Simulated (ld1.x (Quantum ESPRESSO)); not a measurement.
**Pseudopotential generation for Pt: TM, PBEsol**

Task: generate the file, and judge it by its errors in other configurations, its logarithmic derivatives, its ghosts and its cutoff.

The numbers are computed with ld1.x (Quantum ESPRESSO) 7.5 (PBEsol, scalar-relativistic, spin-unpolarised reference atom).

### Step 1. Starting point

Typed settings, in words:

* element: platinum (Pt, Z = 78)
* type: norm-conserving Troullier–Martins (Kleinman–Bylander form)
* frozen core: [Kr] 4d10
* valence charge: 32
* reference configuration: 4f14 5s2 5p6 5d9 6s0.5 6p0 (charge +0.5)
* partial waves: 5p (bound): rc 1.95 bohr; 5d (bound): rc 1.45 bohr; 4f (bound): rc 0.90 bohr; 5s (bound): rc 1.20 bohr
* occupied shells without a wave: 6s
* local potential: the s channel
* core correction: not asked for

The nodes and maxima of the atom's own shells, from an earlier all-electron run, set the scale for the radii.

All-electron outer shells of the reference configuration (PBEsol, scalar-relativistic, ld1.x):

```tsv
shell	level (eV)	outermost node (bohr)	outermost maximum (bohr)
4p	-523.47	0.22	0.41
4d	-310.62	0.20	0.42
5s	-105.85	0.49	0.87
4f	-74.08	–	0.38
5p	-60.03	0.53	0.98
5d	-10.11	0.57	1.26
6s	-9.20	1.14	2.32
6p	-3.52	1.36	3.26
```

### Step 2. Generation

Input file Pt.in:

```
 &input
   title='Pt', zed=78., rel=1, dft='PBESOL', iswitch=3,
   config='[Xe] 4f14 5d9 6s0.5 6p0',
   nld=4, rlderiv=2.15, eminld=-10.0, emaxld=5.0, deld=0.04
 /
 &inputp
   pseudotype=2, tm=.true., lloc=0,
   nlcc=.false.,
   file_pseudopw='Pt.UPF', file_wfcaegen='ae.wfc', file_wfcncgen='nc.wfc', file_beta='beta', file_chi='chi'
 /
4
5P  2  1   6.00   0.00  1.95  1.95  0.0
5D  3  2   9.00   0.00  1.45  1.45  0.0
4F  4  3  14.00   0.00  0.90  0.90  0.0
5S  1  0   2.00   0.00  1.20  1.20  0.0
 &test
   configts(1)='4f14 5s2 5p6 5d9 6s0.5 6p0'
 /
```

Command:

```bash
$ ld1.x < Pt.in > Pt.out
```

What the program wrote to Pt.out (without the banner and most projector matrices):

```text
     Program LD1 v.7.5
     --------------------------- All-electron run ----------------------------

     Pt
     scalar relativistic calculation

     atomic number is 78.00
     dft =PBESOL   lsd =0 sic =0 latt =0  beta=0.20 tr2=1.0E-14
     Exchange-correlation= PBESOL
                           (   1   4  10   8   0   0   0)
     mesh =1277 r(mesh) =  98.81913 a.u. xmin = -7.00 dx = 0.01250
     1 Ry =  13.60569312 eV, c = 137.03599908

     n l     nl                  e(Ry)          e(Ha)          e(eV)
     1 0     1S 1( 2.00)     -5763.4184     -2881.7092    -78415.3021
     2 0     2S 1( 2.00)     -1012.7306      -506.3653    -13778.9016
     2 1     2P 1( 6.00)      -877.7120      -438.8560    -11941.8804
     3 0     3S 1( 2.00)      -238.0900      -119.0450     -3239.3790
     3 1     3P 1( 6.00)      -198.7803       -99.3902     -2704.5439
     4 0     4S 1( 2.00)       -51.3642       -25.6821      -698.8451
     4 1     4P 1( 6.00)       -38.4740       -19.2370      -523.4657
     3 2     3D 1(10.00)      -156.1662       -78.0831     -2124.7492
     5 0     5S 1( 2.00)        -7.7795        -3.8898      -105.8460
     5 1     5P 1( 6.00)        -4.4123        -2.2062       -60.0329
     4 2     4D 1(10.00)       -22.8301       -11.4151      -310.6198
     4 3     4F 1(14.00)        -5.4448        -2.7224       -74.0802
     5 2     5D 1( 9.00)        -0.7434        -0.3717       -10.1149
     6 0     6S 1( 0.50)        -0.6759        -0.3379        -9.1955
     6 1     6P 1( 0.00)        -0.2586        -0.1293        -3.5180

     final scf error:  8.5E-15 reached in  35 iterations

     Etot =  -36816.460210 Ry,  -18408.230105 Ha, -500913.459495 eV

     Ekin =   41067.983908 Ry,   20533.991954 Ha,  558758.386236 eV
     Encl =  -91488.181251 Ry,  -45744.090626 Ha,-1244760.118489 eV
     Eh   =   14301.621244 Ry,    7150.810622 Ha,  194583.469811 eV
     Exc  =    -697.884111 Ry,    -348.942056 Ha,   -9495.197053 eV

     normalization and overlap integrals

     s(1S/1S) =  1.000000  <r> =   0.0171  <r2> =    0.0004  r(max) =   0.0106
     s(2S/2S) =  1.000000  <r> =   0.0724  <r2> =    0.0062  r(max) =   0.0612
     s(2P/2P) =  1.000000  <r> =   0.0652  <r2> =    0.0052  r(max) =   0.0507
     s(3S/3S) =  1.000000  <r> =   0.1871  <r2> =    0.0401  r(max) =   0.1726
     s(3P/3P) =  1.000000  <r> =   0.1882  <r2> =    0.0411  r(max) =   0.1726
     s(4S/4S) =  1.000000  <r> =   0.4151  <r2> =    0.1945  r(max) =   0.3890
     s(4P/4P) =  1.000000  <r> =   0.4420  <r2> =    0.2221  r(max) =   0.4089
     s(3D/3D) =  1.000000  <r> =   0.1705  <r2> =    0.0340  r(max) =   0.1396
     s(5S/5S) =  1.000000  <r> =   0.9523  <r2> =    1.0183  r(max) =   0.8657
     s(5P/5P) =  1.000000  <r> =   1.1048  <r2> =    1.3829  r(max) =   0.9810
     s(4D/4D) =  1.000000  <r> =   0.4683  <r2> =    0.2536  r(max) =   0.4193
     s(4F/4F) =  1.000000  <r> =   0.5162  <r2> =    0.3249  r(max) =   0.3842
     s(5D/5D) =  1.000000  <r> =   1.6708  <r2> =    3.3614  r(max) =   1.2596
     s(6S/6S) =  1.000000  <r> =   2.7892  <r2> =    8.8802  r(max) =   2.3240
     s(6P/6P) =  1.000000  <r> =   4.1142  <r2> =   19.6973  r(max) =   3.2569

     ------------------------ End of All-electron run ------------------------

     --------------------- Generating NC pseudopotential ---------------------

      Generating local pot.: lloc=0, matching radius rcloc =   1.2000

      Wfc   5P  rcut= 1.951  Using Troullier-Martins method

      Wfc   5D  rcut= 1.445  Using Troullier-Martins method

      Wfc   4F  rcut= 0.899  Using Troullier-Martins method

     ------------------- End of pseudopotential generation -------------------

     [... the all-electron block is printed once more ...]


     Computing logarithmic derivative in   2.14269

       Warning: n=4, l=3 expected 0 nodes, found 1
       Setting wfc to zero for this iteration
       (This warning will only be printed once per wavefunction)

     Message from routine run_pseudo:
     Warning: convergence not achieved
     Computing logarithmic derivative in   2.14269
     Computing the partial wave expansion
       no projector for channel:   0
     R is outside the sphere for l=    1 j= 0.00
     R is outside the sphere for l=    2 j= 0.00
     R is outside the sphere for l=    3 j= 0.00

     ---------------------- Testing the pseudopotential ----------------------

     Pt
     scalar relativistic calculation

     atomic number is 78.00   valence charge is 32.00
     dft =PBESOL   lsd =0 sic =0 latt =0  beta=0.20 tr2=1.0E-14
     mesh =1277 r(mesh) =  98.81913 xmin = -7.00 dx = 0.01250

     n l     nl             e AE (Ry)        e PS (Ry)    De AE-PS (Ry)
     4 3     4F   1(14.00)       -5.44480       -5.44484        0.00005
     1 0     5S   1( 2.00)       -7.77954       -7.77958        0.00004
     2 1     5P   1( 6.00)       -4.41234       -4.41234       -0.00000
     3 2     5D   1( 9.00)       -0.74343       -0.74343       -0.00000
     2 0     6S   1( 0.50)       -0.67585       -0.70993        0.03408  !
     3 1     6P   1( 0.00)       -0.25856       -0.26485        0.00629  !

     eps = 1.8E-11  iter =201

     Etot =  -36816.460210 Ry,  -18408.230105 Ha, -500913.459495 eV
     Etotps = -1042.950642 Ry,    -521.475321 Ha,  -14190.066374 eV

     Ekin =    1068.439818 Ry,     534.219909 Ha,   14536.864283 eV
     Encl =   -1991.690446 Ry,    -995.845223 Ha,  -27098.329004 eV
     Ehrt =     939.991012 Ry,     469.995506 Ha,   12789.229244 eV
     Ecxc =     -71.332057 Ry,     -35.666028 Ha,    -970.522072 eV
     Epseu=    -988.358969 Ry,    -494.179484 Ha,  -13447.308824 eV

     ---------------------- End of pseudopotential test ----------------------
```

Wall time 5.4 s (1 thread, shared host). (Generation and the later configuration tests together.)

All-electron and pseudo partial waves u(r) = r·R(r), from the program's wave files:

```csv
r (bohr),5s AE,5s PS,5p AE,5p PS
0.098,0.2234,0.0877,0.2442,0.0277
0.195,0.1442,0.1830,0.1428,0.1068
0.292,-0.6073,0.2957,-0.4891,0.2289
0.390,-0.5527,0.4357,-0.5506,0.3824
0.488,-0.0045,0.6064,-0.1824,0.5496
0.585,0.5663,0.7985,0.2829,0.7110
0.682,0.9690,0.9885,0.6739,0.8519
0.780,1.1778,1.1358,0.9383,0.9604
0.878,1.2286,1.1986,1.0771,1.0268
0.975,1.1758,1.1665,1.1171,1.0489
1.072,1.0658,1.0648,1.0901,1.0309
1.170,0.9293,0.9293,1.0205,0.9793
1.268,0.7886,0.7886,0.9278,0.9037
1.365,0.6574,0.6574,0.8272,0.8150
1.463,0.5388,0.5388,0.7251,0.7200
1.560,0.4376,0.4376,0.6291,0.6274
1.658,0.3514,0.3514,0.5400,0.5396
1.755,0.2809,0.2809,0.4609,0.4609
1.852,0.2232,0.2232,0.3912,0.3912
1.950,0.1761,0.1761,0.3299,0.3299
2.047,0.1388,0.1388,0.2776,0.2776
2.145,0.1088,0.1088,0.2325,0.2325
2.242,0.0852,0.0852,0.1945,0.1945
2.340,0.0665,0.0665,0.1622,0.1622
2.438,0.0517,0.0517,0.1348,0.1348
2.535,0.0402,0.0402,0.1122,0.1122
```

### Step 3. Configuration tests

Input file Pt.test.in:

```
 &input
   title='Pt', zed=78., rel=1, dft='PBESOL', iswitch=2,
   config='[Xe] 4f14 5d9 6s0.5 6p0'
 /
 &test
   file_pseudo='Pt.UPF', nconf=8,
   configts(1)='4f14 5s2 5p6 5d9 6s0.5 6p0',
   configts(2)='4f14 5s2 5p6 5d9 6s1 6p0',
   configts(3)='4f14 5s2 5p6 5d9 6s0 6p0',
   configts(4)='4f14 5s2 5p6 5d8 6s0 6p0',
   configts(5)='4f14 5s2 5p6 5d8 6s1 6p0',
   configts(6)='4f14 5s2 5p6 5d8 6s2 6p0',
   configts(7)='4f13 5s2 5p6 5d10 6s1 6p0',
   configts(8)='4f14 5s2 5p6 5d10 6s0 6p0'
 /
```

Command:

```bash
$ ld1.x < Pt.test.in > Pt.test.out
```

Pt.test.out, the pseudopotential blocks, each with the warnings that came before it:

```text
     Warning: convergence not achieved
     Warning: n=4, l=3 expected 0 nodes, found 1
     ---------------------- Testing the pseudopotential ----------------------

     Pt
     scalar relativistic calculation

     atomic number is 78.00   valence charge is 32.00
     dft =PBESOL   lsd =0 sic =0 latt =0  beta=0.20 tr2=1.0E-14
     mesh =1277 r(mesh) =  98.81913 xmin = -7.00 dx = 0.01250

     n l     nl             e AE (Ry)        e PS (Ry)    De AE-PS (Ry)
     4 3     4F   1(14.00)       -5.44480       -5.44484        0.00005
     1 0     5S   1( 2.00)       -7.77954       -7.77958        0.00004
     2 1     5P   1( 6.00)       -4.41234       -4.41234       -0.00000
     3 2     5D   1( 9.00)       -0.74343       -0.74343       -0.00000
     2 0     6S   1( 0.50)       -0.67585       -0.70993        0.03408  !
     3 1     6P   1( 0.00)       -0.25856       -0.26485        0.00629  !

     eps = 4.6E-11  iter =201

     Etot =  -36816.460210 Ry,  -18408.230105 Ha, -500913.459495 eV
     Etotps = -1042.950642 Ry,    -521.475321 Ha,  -14190.066374 eV

     Ekin =    1068.439818 Ry,     534.219909 Ha,   14536.864284 eV
     Encl =   -1991.690446 Ry,    -995.845223 Ha,  -27098.329004 eV
     Ehrt =     939.991012 Ry,     469.995506 Ha,   12789.229244 eV
     Ecxc =     -71.332057 Ry,     -35.666028 Ha,    -970.522072 eV
     Epseu=    -988.358969 Ry,    -494.179484 Ha,  -13447.308825 eV

     ---------------------- End of pseudopotential test ----------------------

     Warning: convergence not achieved
     ---------------------- Testing the pseudopotential ----------------------

     Pt
     [...]
     n l     nl             e AE (Ry)        e PS (Ry)    De AE-PS (Ry)
     4 3     4F   1(14.00)       -5.15511       -5.14237       -0.01274  !
     1 0     5S   1( 2.00)       -7.48810       -7.48028       -0.00782  !
     2 1     5P   1( 6.00)       -4.11890       -4.11168       -0.00722  !
     3 2     5D   1( 9.00)       -0.45326       -0.44773       -0.00553  !
     2 0     6S   1( 1.00)       -0.41873       -0.44581        0.02708  !
     3 1     6P   1( 0.00)       -0.05721       -0.05919        0.00198

     eps = 5.2E-12  iter =201

     Etot =  -36816.733069 Ry,  -18408.366535 Ha, -500917.171929 eV
     Etotps = -1043.238873 Ry,    -521.619436 Ha,  -14193.987955 eV
     dEtot_ae =      -0.272859 Ry
     dEtot_ps =      -0.288231 Ry,   Delta E=       0.015372 Ry

     [...]
     ---------------------- End of pseudopotential test ----------------------

     Warning: convergence not achieved
     ---------------------- Testing the pseudopotential ----------------------

     Pt
     [...]
     n l     nl             e AE (Ry)        e PS (Ry)    De AE-PS (Ry)
     4 3     4F   1(14.00)       -5.75705       -5.77178        0.01474  !
     1 0     5S   1( 2.00)       -8.09337       -8.10227        0.00890  !
     2 1     5P   1( 6.00)       -4.72801       -4.73606        0.00805  !
     3 2     5D   1( 9.00)       -1.05345       -1.05943        0.00598  !
     2 0     6S   1( 0.00)       -0.94766       -0.98931        0.04165  !
     3 1     6P   1( 0.00)       -0.48245       -0.49381        0.01136  !

     eps = 1.0E-11  iter =201

     Etot =  -36816.055030 Ry,  -18408.027515 Ha, -500907.946740 eV
     Etotps = -1042.526405 Ry,    -521.263202 Ha,  -14184.294336 eV
     dEtot_ae =       0.405180 Ry
     dEtot_ps =       0.424237 Ry,   Delta E=      -0.019057 Ry

     [...]
     ---------------------- End of pseudopotential test ----------------------

     Warning: convergence not achieved
     ---------------------- Testing the pseudopotential ----------------------

     Pt
     [...]
     n l     nl             e AE (Ry)        e PS (Ry)    De AE-PS (Ry)
     4 3     4F   1(14.00)       -6.70013       -6.71012        0.01000  !
     1 0     5S   1( 2.00)       -9.02774       -9.03650        0.00876  !
     2 1     5P   1( 6.00)       -5.64983       -5.65845        0.00862  !
     3 2     5D   1( 8.00)       -1.90428       -1.91137        0.00709  !
     2 0     6S   1( 0.00)       -1.62648       -1.68173        0.05525  !
     3 1     6P   1( 0.00)       -1.04624       -1.06541        0.01917  !

     eps = 2.0E-11  iter =201

     Etot =  -36814.585326 Ry,  -18407.292663 Ha, -500887.950396 eV
     Etotps = -1041.049944 Ry,    -520.524972 Ha,  -14164.206067 eV
     dEtot_ae =       1.874884 Ry
     dEtot_ps =       1.900698 Ry,   Delta E=      -0.025813 Ry

     [...]
     ---------------------- End of pseudopotential test ----------------------

     Warning: convergence not achieved
     ---------------------- Testing the pseudopotential ----------------------

     Pt
     [...]
     n l     nl             e AE (Ry)        e PS (Ry)    De AE-PS (Ry)
     4 3     4F   1(14.00)       -5.99359       -5.97104       -0.02255  !
     1 0     5S   1( 2.00)       -8.32069       -8.30956       -0.01113  !
     2 1     5P   1( 6.00)       -4.94168       -4.93222       -0.00945  !
     3 2     5D   1( 8.00)       -1.21561       -1.20946       -0.00615  !
     2 0     6S   1( 1.00)       -1.03006       -1.06839        0.03834  !
     3 1     6P   1( 0.00)       -0.53278       -0.54056        0.00778  !

     eps = 1.7E-12  iter =201

     Etot =  -36815.909838 Ry,  -18407.954919 Ha, -500905.971306 eV
     Etotps = -1042.421396 Ry,    -521.210698 Ha,  -14182.865618 eV
     dEtot_ae =       0.550372 Ry
     dEtot_ps =       0.529246 Ry,   Delta E=       0.021126 Ry

     [...]
     ---------------------- End of pseudopotential test ----------------------

     Warning: convergence not achieved
     ---------------------- Testing the pseudopotential ----------------------

     Pt
     [...]
     n l     nl             e AE (Ry)        e PS (Ry)    De AE-PS (Ry)
     4 3     4F   1(14.00)       -5.36408       -5.31663       -0.04745  !
     1 0     5S   1( 2.00)       -7.68935       -7.66249       -0.02686  !
     2 1     5P   1( 6.00)       -4.30810       -4.28412       -0.02398  !
     3 2     5D   1( 8.00)       -0.59320       -0.57598       -0.01722  !
     2 0     6S   1( 2.00)       -0.48126       -0.50560        0.02434  !
     3 1     6P   1( 0.00)       -0.08195       -0.08166       -0.00029

     eps = 1.3E-12  iter =201

     Etot =  -36816.660455 Ry,  -18408.330227 Ha, -500916.183964 eV
     Etotps = -1043.203448 Ry,    -521.601724 Ha,  -14193.505978 eV
     dEtot_ae =      -0.200245 Ry
     dEtot_ps =      -0.252806 Ry,   Delta E=       0.052561 Ry

     [...]
     ---------------------- End of pseudopotential test ----------------------

     Warning: convergence not achieved
     ---------------------- Testing the pseudopotential ----------------------

     Pt
     [...]
     n l     nl             e AE (Ry)        e PS (Ry)    De AE-PS (Ry)
     4 3     4F   1(13.00)       -5.94673       -6.00850        0.06177  !
     1 0     5S   1( 2.00)       -7.76641       -7.78194        0.01553  !
     2 1     5P   1( 6.00)       -4.31271       -4.33979        0.02708  !
     3 2     5D   1(10.00)       -0.51463       -0.50058       -0.01405  !
     2 0     6S   1( 1.00)       -0.41500       -0.45627        0.04127  !
     3 1     6P   1( 0.00)       -0.05145       -0.05469        0.00324

     eps = 4.6E-11  iter =201

     Etot =  -36811.664196 Ry,  -18405.832098 Ha, -500848.206404 eV
     Etotps = -1038.139974 Ry,    -519.069987 Ha,  -14124.613909 eV
     dEtot_ae =       4.796014 Ry
     dEtot_ps =       4.810667 Ry,   Delta E=      -0.014654 Ry

     [...]
     ---------------------- End of pseudopotential test ----------------------

     Warning: convergence not achieved
     ---------------------- Testing the pseudopotential ----------------------

     Pt
     [...]
     n l     nl             e AE (Ry)        e PS (Ry)    De AE-PS (Ry)
     4 3     4F   1(14.00)       -4.97184       -4.98725        0.01541  !
     1 0     5S   1( 2.00)       -7.30970       -7.31745        0.00775  !
     2 1     5P   1( 6.00)       -3.95018       -3.95693        0.00675  !
     3 2     5D   1(10.00)       -0.32915       -0.33351        0.00436
     2 0     6S   1( 0.00)       -0.36070       -0.39068        0.02998  !
     3 1     6P   1( 0.00)       -0.03510       -0.03948        0.00438

     eps = 3.2E-12  iter =201

     Etot =  -36816.733870 Ry,  -18408.366935 Ha, -500917.182822 eV
     Etotps = -1043.210426 Ry,    -521.605213 Ha,  -14193.600915 eV
     dEtot_ae =      -0.273659 Ry
     dEtot_ps =      -0.259784 Ry,   Delta E=      -0.013875 Ry

     [...]
     ---------------------- End of pseudopotential test ----------------------
```

Energies count from the reference configuration 4f14 5s2 5p6 5d9 6s0.5 6p0; the error is all-electron less pseudo. A star marks tests that logged a warning.

```csv
valence configuration,charge,ΔE all-electron (eV),error AE − PS (meV)
4f14 5s2 5p6 5d9 6s1 6p0 *,0,-3.712,+209
4f14 5s2 5p6 5d9 6s0 6p0 *,+1,5.513,-259
4f14 5s2 5p6 5d8 6s0 6p0 *,+2,25.509,-351
4f14 5s2 5p6 5d8 6s1 6p0 *,+1,7.488,+287
4f14 5s2 5p6 5d8 6s2 6p0 *,0,-2.724,+715
4f13 5s2 5p6 5d10 6s1 6p0 *,0,65.253,-199
4f14 5s2 5p6 5d10 6s0 6p0 *,0,-3.723,-189
```

### Step 4. Does it scatter like the atom?

Taken from the files of the generation run. The phase is arctan(r·u′/u) with u = r·R, unwrapped, with energies in Ry. A pole is an energy at which the radial function vanishes at the test radius. The pseudo phase is shifted by a multiple of π to meet the all-electron one at the reference energy. Levels narrower than the energy grid can be missing from the poles. The last column is the largest difference on the grid between −1 and +1 Ry.

| channel | radius (bohr) | reference (Ry) | poles AE | poles PS | window around the reference with phases within 0.05 rad (Ry) | largest difference near zero (rad) |
| --- | --- | --- | --- | --- | --- | --- |
| s | 2.14 | -7.78 | -7.71, 4.12 | -7.71, 3.44 | below -1.3 | 0.208 |
| p | 2.14 | -4.41 | -4.19 | -4.19 | below 0.3 | 0.108 |
| d | 2.14 | -0.74 | 0.26 | 0.26 | below 4.4 | 0.001 |
| f | 2.14 | -5.44 | -5.46 | -5.46 | below 1.6 | 0.010 |

Phases (rad) along the scan:

```csv
E (Ry),s AE,s PS,d AE,d PS
-10.00,1.400,1.400,1.419,1.419
-9.52,1.392,1.392,1.415,1.415
-9.04,1.381,1.381,1.410,1.410
-8.56,1.363,1.363,1.405,1.405
-8.08,1.292,1.292,1.400,1.400
-7.60,-1.663,-1.663,1.394,1.394
-7.12,-1.735,-1.736,1.387,1.387
-6.64,-1.757,-1.758,1.380,1.380
-6.16,-1.773,-1.774,1.371,1.371
-5.68,-1.788,-1.789,1.361,1.361
-5.20,-1.804,-1.805,1.350,1.350
-4.72,-1.822,-1.823,1.336,1.336
-4.24,-1.843,-1.845,1.319,1.319
-3.76,-1.869,-1.872,1.296,1.296
-3.28,-1.903,-1.906,1.266,1.266
-2.80,-1.947,-1.953,1.223,1.222
-2.32,-2.009,-2.019,1.151,1.151
-1.84,-2.102,-2.122,1.010,1.010
-1.36,-2.257,-2.300,0.599,0.598
-0.88,-2.542,-2.644,-0.674,-0.674
-0.40,-3.073,-3.272,-1.330,-1.330
0.08,-3.719,-3.898,-1.528,-1.528
0.56,-4.129,-4.240,-1.625,-1.625
1.04,-4.344,-4.418,-1.691,-1.692
1.52,-4.467,-4.522,-1.746,-1.747
2.00,-4.545,-4.591,-1.802,-1.803
2.48,-4.600,-4.641,-1.866,-1.869
2.96,-4.642,-4.680,-1.950,-1.956
3.44,-4.675,-4.713,-2.077,-2.087
3.92,-4.702,-4.741,-2.297,-2.318
4.40,-4.726,-4.768,-2.723,-2.772
4.88,-4.748,-4.795,-3.404,-3.468
```

### Step 5. Cutoff and ghost test in a Bessel basis

A separate test, outside the generator: the pseudo-atom's Hamiltonian at the reference potential is diagonalised in spherical Bessel functions j_l(qr) that vanish at 20 bohr, with q² up to the cutoff.

Even at 400 Ry an occupied level stays 32 mRy from its reference, so no cutoffs are read. The ghost test is not conclusive.

### Step 6. Results

| quantity | value |
| --- | --- |
| cutoffs | not determined |
| bound ghosts | not determined |
| largest miss of a reference level | 464 meV (6s) |
| largest test error (AE − PS) | +715 meV, for 4f14 5s2 5p6 5d8 6s2 6p0 (one of 8 tests with a warning) |
| largest phase difference near zero energy, channels read | 0.208 rad |

In words: Already in the reference configuration the 6s level is off by 464 meV; it has no partial wave or projector of its own. The worst unpolarised test, 4f14 5s2 5p6 5d8 6s2 6p0, is off by 715 meV on 2.7 eV; by total energies transferability rates as poor. Even at 400 Ry an occupied level stays 32 mRy from its reference, so no cutoffs are read. Ghosts could not be judged. Of the channels read, s scatters worst near zero energy, by up to 0.21 rad.
